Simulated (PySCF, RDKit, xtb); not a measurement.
**Which structure has the formula SnHClO?**

Task: start from the formula SnHClO, draw up candidate structures, narrow them down in stages, and characterise the one that lies lowest at 298.15 K.

Plan: many cheap relaxations first (GFN2-xTB), then density-functional screening, relaxation at PBE0-D4/def2-SVP, vibrations and a final energy. The numbers are computed, not measured.

10 further runs of the same task are left out: 1 for a faulty analytic Hessian, 9 set aside as unsound or not needed.

### Step 1. Candidates

All bonding patterns within simple valence rules are listed by program: one Lewis structure each, at most two rings and one unusual centre or charged pair. O–O, O–halogen and N–halogen bonds and N–N–N chains are not drawn. That gives 3 candidates.

| label | SMILES | spin |
| --- | --- | --- |
| c409 | [O]=[SnH][Cl] | singlet |
| c555 | [OH][Sn][Cl] | singlet |
| c868 | [OH][Sn][Cl] | triplet |

Candidates are built by distance geometry, with a force field where one applies, in up to four conformers (letters a to d). 6 starts with atoms placed at random are added, to find patterns that the rules miss.

### Step 2. Cheap relaxation of all starts

All 10 starts are relaxed the same way. One of them, c074 (atoms placed at random), in full:

start.xyz

```xyz
4
c074
Cl    -0.239900    -0.065330     0.834800
O     -0.702230    -0.001090    -0.932530
Sn     0.913150     0.558190    -1.283230
H     -0.087090     0.920670     1.410090
```

Command:

```bash
xtb start.xyz --gfn 2 --opt
```

Standard output, shortened:

```text
* xtb version 6.7.1
[...]
          :  # basis functions                  25          :
[...]
          :  # electrons                        18          :
[...]
          :  Hamiltonian                  GFN2-xTB          :
[...]
          :  net charge                          0          :
          :  unpaired electrons                  0          :
[...]
   *** convergence criteria satisfied after 21 iterations ***
[...]
   *** GEOMETRY OPTIMIZATION CONVERGED AFTER 47 ITERATIONS ***
[...]
   *** convergence criteria satisfied after 3 iterations ***
[...]
         ::                     SUMMARY                     ::
         :::::::::::::::::::::::::::::::::::::::::::::::::::::
         :: total energy             -11.250308346511 Eh    ::
         :: gradient norm              0.000194498095 Eh/a0 ::
         :: HOMO-LUMO gap              3.995883944704 eV    ::
         ::.................................................::
         :: SCC energy               -11.263914075343 Eh    ::
         :: -> isotropic ES            0.045195487045 Eh    ::
         :: -> anisotropic ES          0.003472309085 Eh    ::
         :: -> anisotropic XC         -0.016104376277 Eh    ::
         :: -> dispersion             -0.002134783772 Eh    ::
         :: repulsion energy           0.013605728832 Eh    ::
         :: add. restraining           0.000000000000 Eh    ::
         :: total charge              -0.000000000000 e     ::
         :::::::::::::::::::::::::::::::::::::::::::::::::::::
[...]
         9        2.0000           -0.3711428             -10.0993 (HOMO)
        10                         -0.2242968              -6.1034 (LUMO)
[...]
     #   Z          covCN         q      C6AA      α(0)
     1  17 Cl       1.266    -0.229   106.434    15.784
     2   8 O        0.778    -0.503    23.887     6.551
     3  50 Sn       1.199     0.383   487.141    48.325
     4   1 H        0.844     0.349     0.585     1.198
[...]
     #   Z sym  total        # sym  WBO       # sym  WBO       # sym  WBO
 ---------------------------------------------------------------------------
     1  17 Cl   1.071 --     4 H    0.853     3 Sn   0.213
     2   8 O    2.294 --     3 Sn   2.285
     3  50 Sn   2.519 --     2 O    2.285     1 Cl   0.213
     4   1 H    0.878 --     1 Cl   0.853
 ---------------------------------------------------------------------------
[...]
molecular dipole:
                 x           y           z       tot (Debye)
 q only:        0.989      -0.123       2.576
   full:        1.552      -0.583       2.467       7.556
molecular quadrupole (traceless):
[...]
          | TOTAL ENERGY              -11.250308346511 Eh   |
          | GRADIENT NORM               0.000194498095 Eh/α |
          | HOMO-LUMO GAP               3.995883944704 eV   |
           -------------------------------------------------
[...]
```

### Step 3. Distinct minima at GFN2-xTB

10 of the 10 relaxations converged; 3 ended on a minimum already found. 7 distinct structures remain:

| label | start | SMILES after | spin | energy (kcal/mol) | note |
| --- | --- | --- | --- | --- | --- |
| c899 | random | [OH][Sn][Cl] | singlet | 0.0 |  |
| c555a | drawn | [OH][Sn][Cl] | singlet | 2.0 |  |
| c661 | random | [ClH].[O][Sn] ‡ | singlet | 55.9 | loosely bound |
| c074 | random | [ClH].[O][Sn] ‡ | singlet | 56.9 | loosely bound |
| c409a | drawn | [O]=[SnH][Cl] | singlet | 73.9 |  |
| c868b | drawn | [OH][Sn][Cl] | triplet | 108.6 |  |
| c549 | random | [O][Cl][SnH] ‡ | singlet | 113.9 |  |

‡ marks the bonded skeleton alone, with all bonds drawn single: no Lewis structure was assigned that passes a check against the bond lengths.

GFN2-xTB has no spin polarisation, so it can't rank spin states and is rough for open shells.

### Step 4. Single points on the low minima

A choice of the minima (the low ones first, few conformers of a pattern, up to a cap) and the lowest that fell apart get a single point at r2SCAN-D4/def2-SVP on the tight-binding geometry, and one at HF/STO-3G for comparison. The lowest singlets are also tried as triplets at the same geometry (label ending in t). The first, c899:

input.xyz

```xyz
4
ClHOSn
Cl     0.713144    -0.607241     1.523060
O     -0.859100     1.566358    -0.512415
Sn    -1.422723     0.060090     0.712323
H     -0.013601     1.944003    -0.745838
```

calc.py

```python
from pyscf import gto, dft

mol = gto.M(
    atom='input.xyz',
    max_memory=3720,
    basis='def2-svp',
    ecp={'Sn': 'def2-svp'},
    verbose=3,
)

myscf = dft.RKS(mol, xc='r2scan')
myscf = myscf.density_fit(auxbasis='def2-universal-jkfit')
myscf.conv_tol = 1e-09
myscf.grids.level = 3
myscf.max_cycle = 100
myscf.disp = 'd4'
myscf.kernel()
if not myscf.converged:
    myscf = myscf.newton().run(myscf.mo_coeff, myscf.mo_occ)

e_tot = myscf.e_tot
print('Final energy', e_tot)
```

Command:

```bash
OMP_NUM_THREADS=2 python calc.py
```

Standard output:

```text
converged SCF energy = -750.209857402185
Final energy -750.2098574021849
```

It took 11 s on 2 threads of Intel Xeon at 2.50GHz (Skylake/Cascade Lake), shared host; peak memory 0.31 GiB.

Relative energies in kcal/mol, each column from its lowest structure that stays in one piece:

| label | SMILES | spin | GFN2-xTB | HF/STO-3G | r2SCAN-D4/def2-SVP |
| --- | --- | --- | --- | --- | --- |
| c899 | [OH][Sn][Cl] | singlet | 0.0 | 0.0 | 0.0 |
| c555a | [OH][Sn][Cl] | singlet | 2.0 | 7.0 | 4.1 |
| c661 | [ClH].[O][Sn] ‡ | singlet | 55.9 | 106.6 | 55.7 |
| c074 | [ClH].[O][Sn] ‡ | singlet | 56.9 | 108.4 | 62.4 |
| c899t | [OH][Sn][Cl] | triplet | – | – | 75.5 |
| c661t | [ClH].[O][Sn] ‡ | triplet | – | – | 123.7 |

‡ marks the bonded skeleton alone, with all bonds drawn single: no Lewis structure was assigned that passes a check against the bond lengths.

[end of part 1 of 2]
